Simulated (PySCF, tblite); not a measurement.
**C₅H₁₀GeN₂O₂: geometry, infrared bands and NMR shifts**

Aim: predict the infrared bands and NMR shifts of C₅H₁₀GeN₂O₂ (`CC[O][Ge@H]([C]#N)[N](C)C=O`).

Computed with tblite 0.8.0 and PySCF 2.14.0, with density-fitted response routines of our own, on a single molecule in the gas phase. Atoms are numbered from 0 throughout.

## Step 1: Starting geometry

20 atoms, charge 0, multiplicity 1; geometry from: force field or distance geometry start.

Bonds of the start (Å): C0–C1 1.53, C1–O2 1.39, O2–Ge3 1.78, Ge3–C4 1.91, C4–N5 1.17, Ge3–N6 1.85, N6–C7 1.46, N6–C8 1.43, C8–O9 1.26, C0–H10 1.10, C0–H11 1.13, C0–H12 1.10, C1–H13 1.12, C1–H14 1.11, Ge3–H15 1.55, C7–H16 1.12, C7–H17 1.13, C7–H18 1.10, C8–H19 1.10.

## Step 2: Geometry optimisation with GFN2-xTB

What the job is given:

```
{"job": {"kind": "relax", "xc": "GFN2-xTB", "basis": "xTB"}, "charge": 0, "multiplicity": 1}
C      3.349900     0.610000    -0.975200
C      2.297600    -0.169600    -0.186700
O      1.063900     0.220600    -0.700400
Ge    -0.281100    -0.608000     0.123000
C     -0.651800    -2.269800    -0.744900
N     -0.900600    -3.269600    -1.292800
N     -1.862100     0.349900     0.099700
C     -3.090000    -0.136700     0.729900
C     -1.830300     1.613500    -0.564300
O     -0.769900     2.043700    -1.103100
H      3.247300     0.284200    -2.019100
H      3.083200     1.698600    -0.855700
H      4.346100     0.457900    -0.532300
H      2.422300    -1.263700    -0.398400
H      2.357300     0.004100     0.905300
H      0.109300    -0.883200     1.601300
H     -3.808700     0.691200     0.939600
H     -3.533800    -0.902700     0.032000
H     -2.804100    -0.674300     1.650200
H     -2.749700     2.214500    -0.594900
```

The run is started by

```sh
$ OMP_NUM_THREADS=1 python probes_run.py task.json out
```

One launch serves the whole session: the jobs run in the order shown.

The log of the run:

```text
step      E/eV     max force
  0    -861.26514    4.432
  1    -861.31645    9.674
  2    -861.58064    4.069
  3    -861.63873    3.710
  4    -861.76658    0.865
  5    -861.79083    0.539
  6    -861.81019    0.628
  7    -861.83470    0.340
  8    -861.84615    0.256
  9    -861.86346    0.420
 10    -861.87553    0.453
 11    -861.88834    0.325
 12    -861.89956    0.240
 13    -861.90958    0.198
 14    -861.91713    0.199
 15    -861.92290    0.169
 16    -861.92735    0.125
 17    -861.93057    0.100
 18    -861.93261    0.092
 19    -861.93405    0.092
 20    -861.93534    0.094
 21    -861.93648    0.067
 22    -861.93741    0.088
 23    -861.93822    0.087
 24    -861.93908    0.082
 25    -861.94002    0.079
 26    -861.94087    0.075
 27    -861.94164    0.076
 28    -861.94247    0.082
 29    -861.94354    0.102
 30    -861.94479    0.099
 31    -861.94600    0.081
 32    -861.94698    0.065
 33    -861.94783    0.106
 34    -861.94869    0.106
 35    -861.94943    0.061
 36    -861.95004    0.064
 37    -861.95067    0.062
 38    -861.95149    0.094
 39    -861.95251    0.103
 40    -861.95353    0.096
 41    -861.95437    0.062
 42    -861.95511    0.098
 43    -861.95591    0.108
 44    -861.95676    0.069
 45    -861.95756    0.059
 46    -861.95832    0.069
 47    -861.95910    0.107
 48    -861.95984    0.095
 49    -861.96039    0.066
 50    -861.96069    0.080
 51    -861.96098    0.052
 52    -861.96127    0.061
 53    -861.96164    0.045
 54    -861.96182    0.036
 55    -861.96222    0.052
 56    -861.96268    0.078
 57    -861.96330    0.087
 58    -861.96384    0.061
 59    -861.96434    0.054
 60    -861.96488    0.069
 61    -861.96559    0.083
 62    -861.96624    0.071
 63    -861.96667    0.042
 64    -861.96695    0.047
 65    -861.96727    0.062
 66    -861.96777    0.080
 67    -861.96872    0.081
 68    -861.96954    0.078
 69    -861.97071    0.079
 70    -861.97222    0.097
 71    -861.97429    0.207
 72    -861.95959    0.612
 73    -861.97830    0.137
 74    -861.98075    0.135
 75    -861.99330    0.366
 76    -862.00034    0.265
 77    -862.01271    0.219
 78    -862.02013    0.307
 79    -862.02693    0.737
 80    -862.03578    0.820
 81    -862.05141    0.305
 82    -862.06788    0.319
 83    -862.04755    1.229
 84    -862.09062    0.339
 85    -862.10163    0.279
 86    -862.12662    0.447
 87    -862.13969    0.417
 88    -862.14999    0.240
 89    -862.16108    0.322
 90    -862.16850    0.376
 91    -862.17649    0.405
 92    -862.18166    0.189
 93    -862.18540    0.153
 94    -862.18786    0.109
 95    -862.18963    0.107
 96    -862.19113    0.113
 97    -862.19371    0.143
 98    -862.19713    0.176
 99    -862.20350    0.299
100    -862.21074    0.278
101    -862.21597    0.132
102    -862.21849    0.109
103    -862.22046    0.318
104    -862.22255    0.114
105    -862.22493    0.096
106    -862.22720    0.128
107    -862.22987    0.122
108    -862.23427    0.150
109    -862.23956    0.206
110    -862.24667    0.267
111    -862.25522    0.276
112    -862.26621    0.218
113    -862.27467    0.214
114    -862.28265    0.362
115    -862.28791    0.237
116    -862.29360    0.200
117    -862.29812    0.340
118    -862.30321    0.242
119    -862.31050    0.271
120    -862.31573    0.266
121    -862.32261    0.215
122    -862.33057    0.206
123    -862.33489    0.194
124    -862.34120    0.195
125    -862.34664    0.168
126    -862.35112    0.116
127    -862.35444    0.131
128    -862.35719    0.145
129    -862.35961    0.132
130    -862.36166    0.117
131    -862.36421    0.127
132    -862.36751    0.130
133    -862.37153    0.171
134    -862.37541    0.138
135    -862.37795    0.108
136    -862.37970    0.079
137    -862.38068    0.072
138    -862.38171    0.059
139    -862.38263    0.107
140    -862.38429    0.135
141    -862.38642    0.147
142    -862.38914    0.134
143    -862.39150    0.095
144    -862.39315    0.130
145    -862.39433    0.235
146    -862.39546    0.086
147    -862.39641    0.079
148    -862.39724    0.062
149    -862.39806    0.076
150    -862.39893    0.083
151    -862.39986    0.074
152    -862.40102    0.080
153    -862.40262    0.090
154    -862.40432    0.089
155    -862.40583    0.112
156    -862.40705    0.087
157    -862.40860    0.089
158    -862.41041    0.105
159    -862.41249    0.094
160    -862.41389    0.086
161    -862.41481    0.084
162    -862.41548    0.087
163    -862.41628    0.081
164    -862.41710    0.066
165    -862.41787    0.048
166    -862.41825    0.045
167    -862.41868    0.046
168    -862.41909    0.042
169    -862.41963    0.038
170    -862.42028    0.044
171    -862.42070    0.044
172    -862.42098    0.041
173    -862.42122    0.040
174    -862.42150    0.039
175    -862.42180    0.040
176    -862.42205    0.053
177    -862.42226    0.040
178    -862.42242    0.035
179    -862.42256    0.037
180    -862.42271    0.041
181    -862.42286    0.046
182    -862.42299    0.023
183    -862.42308    0.025
184    -862.42313    0.021
185    -862.42320    0.021
186    -862.42329    0.042
187    -862.42340    0.031
188    -862.42349    0.043
189    -862.42356    0.022
190    -862.42363    0.018
191    -862.42371    0.020
192    -862.42378    0.029
193    -862.42384    0.031
194    -862.42389    0.030
195    -862.42394    0.020
196    -862.42399    0.012
197    -862.42402    0.010
198    -862.42404    0.012
199    -862.42405    0.014
200    -862.42407    0.013
201    -862.42410    0.013
202    -862.42414    0.017
203    -862.42420    0.021
204    -862.42429    0.024
205    -862.42441    0.029
206    -862.42454    0.034
207    -862.42466    0.037
208    -862.42476    0.026
209    -862.42485    0.021
210    -862.42495    0.024
211    -862.42507    0.024
212    -862.42518    0.045
213    -862.42529    0.025
214    -862.42540    0.030
215    -862.42548    0.026
216    -862.42554    0.015
217    -862.42559    0.018
218    -862.42564    0.017
219    -862.42568    0.016
220    -862.42577    0.025
221    -862.42588    0.037
222    -862.42607    0.052
223    -862.42634    0.069
224    -862.42675    0.097
225    -862.42665    0.100
226    -862.42745    0.153
227    -862.42782    0.032
228    -862.42847    0.089
229    -862.42887    0.056
230    -862.42932    0.052
231    -862.42976    0.050
232    -862.42995    0.045
233    -862.43015    0.031
234    -862.43027    0.031
235    -862.43033    0.016
236    -862.43035    0.012
237    -862.43037    0.009
```

Relaxation path: (not every step is listed)

| step | energy from step 0 (eV) | largest force (eV/Å) |
| --- | --- | --- |
| 0 | 0.0000 | 4.4316 |
| 1 | -0.0513 | 9.6741 |
| 2 | -0.3155 | 4.0689 |
| 3 | -0.3736 | 3.7101 |
| 4 | -0.5014 | 0.8651 |
| 5 | -0.5257 | 0.5393 |
| 6 | -0.5451 | 0.6280 |
| 7 | -0.5696 | 0.3401 |
| 8 | -0.5810 | 0.2563 |
| 30 | -0.6797 | 0.0989 |
| 52 | -0.6961 | 0.0608 |
| 74 | -0.7156 | 0.1354 |
| 96 | -0.9260 | 0.1135 |
| 118 | -1.0381 | 0.2425 |
| 140 | -1.1191 | 0.1354 |
| 162 | -1.1503 | 0.0868 |
| 184 | -1.1580 | 0.0207 |
| 206 | -1.1594 | 0.0344 |
| 228 | -1.1633 | 0.0887 |
| 232 | -1.1648 | 0.0454 |
| 233 | -1.1650 | 0.0314 |
| 234 | -1.1651 | 0.0314 |
| 235 | -1.1652 | 0.0160 |
| 236 | -1.1652 | 0.0120 |
| 237 | -1.1652 | 0.0090 |

Close pairs (by a distance rule), those that changed most:

| bond | before (Å) | after (Å) | change (Å) |
| --- | --- | --- | --- |
| N6–C8 | 1.428 | 1.325 | -0.103 |
| Ge3–N6 | 1.849 | 1.917 | +0.069 |
| O2–Ge3 | 1.781 | 1.719 | -0.063 |
| Ge3–H15 | 1.554 | 1.507 | -0.047 |
| C8–O9 | 1.265 | 1.222 | -0.043 |
| C0–H11 | 1.127 | 1.088 | -0.040 |
| C7–H17 | 1.127 | 1.093 | -0.035 |
| C1–O2 | 1.392 | 1.422 | +0.030 |

The final coordinates are the input of the step that follows.

## Step 3: Vibrational analysis with GFN2-xTB

What the job is given:

```
{"job": {"kind": "ir", "xc": "GFN2-xTB", "basis": "xTB"}, "charge": 0, "multiplicity": 1}
C      2.359023     1.309185    -0.410977
C      2.353154    -0.204137    -0.268586
O      1.356787    -0.629553     0.652964
Ge    -0.256347    -1.183217     0.439899
C     -0.468057    -2.716446    -0.725599
N     -0.605770    -3.637425    -1.387591
N     -1.570224     0.120937    -0.059551
C     -2.661717     0.665307     0.709052
C     -1.317007     0.455012    -1.316592
O     -0.366646    -0.053215    -1.891708
H      1.437342     1.637594    -0.885933
H      2.441330     1.777698     0.567124
H      3.200372     1.614908    -1.027074
H      2.197363    -0.665515    -1.247216
H      3.305600    -0.552968     0.144460
H     -0.612923    -1.519356     1.864654
H     -2.582087     1.751967     0.784331
H     -3.622789     0.407336     0.258056
H     -2.617148     0.239486     1.710681
H     -1.975406     1.193081    -1.797454
```

The log of the run:

```text
mode    cm-1     km/mol
  1      33.7      2.76
  2      51.7      1.75
  3      66.3      1.88
  4      80.2      0.48
  5      84.5      2.89
  6     101.8      4.36
  7     126.2      4.51
  8     155.9     24.78
  9     199.5     11.10
 10     230.6      0.76
 11     242.7     19.82
 12     259.9      5.25
 13     297.7     11.16
 14     332.3     18.15
 15     348.4     29.89
 16     391.0     16.98
 17     438.6     29.47
 18     455.6     40.16
 19     531.8     89.98
 20     627.0     41.08
 21     662.1    120.28
 22     691.6     75.42
 23     826.4      1.84
 24     932.4      1.35
 25     938.6     40.58
 26    1031.8     59.65
 27    1080.4     89.28
 28    1100.2     39.48
 29    1101.6     10.40
 30    1147.3     11.09
 31    1174.1     41.36
 32    1260.1      2.26
 33    1288.5      9.86
 34    1331.6      5.36
 35    1391.4     31.25
 36    1397.3      8.32
 37    1425.9     47.37
 38    1460.6      1.52
 39    1468.1      8.02
 40    1476.0     13.56
 41    1479.5      4.43
 42    1489.1      1.46
 43    1669.2    524.43
 44    1948.3    276.00
 45    2342.6     41.41
 46    2842.5    135.68
 47    2926.0     40.06
 48    2942.8     21.21
 49    2961.9     26.61
 50    2974.1     34.68
 51    3010.0      9.84
 52    3036.6     27.77
 53    3038.0     20.15
 54    3045.0     29.09
```

The strongest bands and the atoms that carry them (share of the mass-weighted mode):

| cm⁻¹ | km/mol | atoms |
| --- | --- | --- |
| 532 | 90.0 | O2 47 %, C1 19 %, Ge3 19 % |
| 662 | 120.3 | H15 80 % |
| 692 | 75.4 | H15 53 %, O9 15 %, C7 14 % |
| 1032 | 59.6 | H18 34 %, C7 20 %, C8 19 %, N6 11 % |
| 1080 | 89.3 | C1 47 %, C0 19 %, O2 17 % |
| 1669 | 524.4 | C8 63 %, O9 31 % |
| 1948 | 276.0 | H15 99 % |
| 2842 | 135.7 | H19 93 % |

## Step 4: Nuclear shieldings: PBE0/pcSseg-1

Same as in step 3 but for these lines:

```diff
@@ -1,2 +1,2 @@
-{"job": {"kind": "ir", "xc": "GFN2-xTB", "basis": "xTB"}, "charge": 0, "multiplicity": 1}
+{"job": {"kind": "nmr", "xc": "PBE0", "basis": "pcSseg-1"}, "charge": 0, "multiplicity": 1}
 C      2.359023     1.309185    -0.410977
```

With the program's defaults for keys left out, this is: GIAO PBE0/pcSseg-1 NMR shielding, non-relativistic, gas phase.

The log of the run:

```text
coarse grid: 78640 points
cycle   1  E = -2532.1904396256  dE =  7.762e-01  |g| = 1.396e+00  |ddm| = 4.178e+00
cycle   2  E = -2531.3000545259  dE =  8.904e-01  |g| = 2.521e+00  |ddm| = 2.615e+00
cycle   3  E = -2532.4231947410  dE = -1.123e+00  |g| = 4.943e-01  |ddm| = 2.082e+00
cycle   4  E = -2532.4656142212  dE = -4.242e-02  |g| = 1.556e-01  |ddm| = 3.865e-01
cycle   5  E = -2532.4691431079  dE = -3.529e-03  |g| = 6.277e-02  |ddm| = 1.279e-01
cycle   6  E = -2532.4698648796  dE = -7.218e-04  |g| = 1.323e-02  |ddm| = 5.081e-02
cycle   7  E = -2532.4698902685  dE = -2.539e-05  |g| = 6.180e-03  |ddm| = 1.197e-02
cycle   8  E = -2532.4698973866  dE = -7.118e-06  |g| = 1.859e-03  |ddm| = 4.386e-03
final grid: 167200 points
cycle   9  E = -2532.4698356646  dE =  2.770e-06  |g| = 4.104e-03  |ddm| = 3.518e-03
cycle  10  E = -2532.4698188512  dE =  1.681e-05  |g| = 9.794e-03  |ddm| = 7.224e-03
cycle  11  E = -2532.4698391720  dE = -2.032e-05  |g| = 3.592e-04  |ddm| = 5.175e-03
cycle  12  E = -2532.4698391914  dE = -1.950e-08  |g| = 6.568e-05  |ddm| = 2.722e-04
cycle  13  E = -2532.4698391922  dE = -7.681e-10  |g| = 1.840e-05  |ddm| = 5.715e-05
converged SCF energy = -2532.4698391922

GIAO shielding tensors (ppm)
atom      isotropic    diamagn.    paramagn.     s11        s22        s33       span
  0 C      165.896     249.732     -83.837    146.755    164.246    186.685     39.930
  1 C      118.454     242.773    -124.319     83.354    102.715    169.295     85.941
  2 O      265.575     404.097    -138.522    227.950    261.887    306.888     78.939
  3 Ge    1422.450    2757.170   -1334.720   1304.023   1387.149   1576.178    272.155
  4 C       65.963     264.233    -198.269    -48.280    -44.490    290.660    338.940
  5 N      -82.253     338.280    -420.533   -285.194   -265.621    304.058    589.252
  6 N      112.764     342.268    -229.505      5.015    128.328    204.948    199.933
  7 C      157.340     242.297     -84.957    135.774    147.213    189.034     53.261
  8 C       11.338     249.859    -238.521    -66.526     10.767     89.774    156.300
  9 O      -92.338     405.081    -497.419   -316.648   -201.493    241.126    557.774
 10 H       30.407      33.302      -2.895     25.379     31.457     34.384      9.006
 11 H       30.441      30.877      -0.435     27.166     28.379     35.779      8.613
 12 H       30.834      28.361       2.473     26.869     27.195     38.439     11.570
 13 H       27.180      30.902      -3.722     22.841     26.998     31.701      8.859
 14 H       27.491      28.300      -0.808     21.839     26.984     33.650     11.811
 15 H       26.865      29.513      -2.648     20.327     21.853     38.414     18.087
 16 H       28.448      29.147      -0.699     23.451     26.596     35.297     11.846
 17 H       28.470      27.175       1.295     23.393     26.354     35.661     12.268
 18 H       28.886      29.337      -0.450     24.143     28.181     34.335     10.192
 19 H       23.300      29.758      -6.458     20.445     23.250     26.207      5.762
```

Wall time 1.8 min (1 thread of Arm Neoverse N1, shared host); peak memory 1.2 GiB.

Shifts follow as δ = σ(reference) − σ, with reference shieldings (ppm) from runs at the same level and on the same kind of geometry: ¹H TMS 31.72, ¹³C TMS 186.9, ¹⁵N NH3 267.7, ¹⁷O H2O 336.1, ⁷³Ge GeMe4 1331. The references are single molecules in the gas phase, so shifts against H2O, NH3, PH3, H3PO4 or CFCl3 are not on the usual liquid scales and can be off by tens of ppm. Atoms listed in one row are averaged.

| atoms | environment | σ (ppm) | δ (ppm) |
| --- | --- | --- | --- |
| C8 | amide carbonyl carbon | 11.3 | 175.6 |
| C4 | nitrile carbon | 66.0 | 121.0 |
| C1 | sp3 CH2 bonded to O | 118.5 | 68.5 |
| C7 | methyl carbon bonded to N | 157.3 | 29.6 |
| C0 | methyl carbon | 165.9 | 21.0 |
| H19 | hydrogen on an amide carbonyl carbon | 23.30 | 8.42 |
| H15 | hydrogen on a germanium bonded to C, N, O | 26.86 | 4.85 |
| H13 | hydrogen on an sp3 CH2 bonded to O | 27.18 | 4.54 |
| H14 | hydrogen on an sp3 CH2 bonded to O | 27.49 | 4.23 |
| H16, H17, H18 | hydrogen on a methyl carbon bonded to N | 28.60 | 3.12 |
| H10, H11, H12 | hydrogen on a methyl carbon | 30.56 | 1.16 |
| O9 | amide-type carbonyl oxygen | -92.3 | 428.4 |
| O2 | oxygen bonded to C, Ge | 265.6 | 70.5 |
| Ge3 | germanium bonded to C, N, O, H | 1422 | -91 |
| N5 | nitrile nitrogen | -82.3 | 350.0 |
| N6 | amide-type nitrogen | 112.8 | 155.0 |

The run also stored atomic charges by several schemes (e):

| atoms | Mulliken | IAO | Hirshfeld | ESP fit |
| --- | --- | --- | --- | --- |
| C0 | -0.31 | -0.43 | -0.13 | -0.35 |
| C1 | 0.05 | -0.04 | 0.01 | 0.19 |
| O2 | -0.72 | -0.60 | -0.23 | -0.36 |
| Ge3 | 1.19 | 1.09 | 0.52 | 0.32 |
| C4 | -0.19 | -0.14 | -0.04 | 0.27 |
| N5 | -0.23 | -0.19 | -0.20 | -0.41 |
| N6 | -0.86 | -0.40 | -0.13 | -0.01 |
| C7 | -0.05 | -0.31 | -0.06 | -0.42 |
| C8 | 0.49 | 0.30 | 0.14 | 0.28 |
| O9 | -0.47 | -0.49 | -0.24 | -0.45 |

Mayer bond orders: C0–C1 1.07, C1–O2 0.85, O2–Ge3 0.94, Ge3–C4 0.76, C4–N5 2.96, Ge3–N6 0.62, N6–C7 0.93, N6–C8 1.19, C8–O9 1.72.

## Step 5: Results

```
                                                              quantity                                   value
                             strongest single infrared mode (GFN2-xTB)                   1669 cm⁻¹, 524 km/mol
                                          zero-point energy (GFN2-xTB)                           91.4 kcal/mol
                                ¹³C shifts against TMS (PBE0/pcSseg-1)      175.6, 121.0, 68.5, 29.6, 21.0 ppm
¹H shifts against TMS (PBE0/pcSseg-1, means over atoms taken as alike)  8.42, 4.85, 4.54, 4.23, 3.12, 1.16 ppm
                                ¹⁷O shifts against H2O (PBE0/pcSseg-1)                         428.4, 70.5 ppm
                             ⁷³Ge shifts against GeMe4 (PBE0/pcSseg-1)                                 -91 ppm
                                ¹⁵N shifts against NH3 (PBE0/pcSseg-1)                        350.0, 155.0 ppm
```

In words: Relaxing lowered the energy by 1.165 eV in 237 steps; the close pair that moved most is N6–C8, from 1.428 to 1.325 Å. All 54 modes are real, so the xTB geometry is a minimum. The strongest single mode, at 1669 cm⁻¹, moves mainly C8. Unscaled tight-binding wavenumbers are off by several per cent, some by more. Its intensities can rank the bands wrongly. The most deshielded carbon is C8 (amide carbonyl carbon), at 175.6 ppm: it is a carbonyl in resonance with an O or N lone pair, the region of acids, esters and amides. At PBE0/pcSseg-1: Shielding is most anisotropic at N5 (span 589 ppm, paramagnetic term -421 ppm). Spin-orbit coupling is left out, which matters for shieldings and couplings at and beside the heavy atoms.
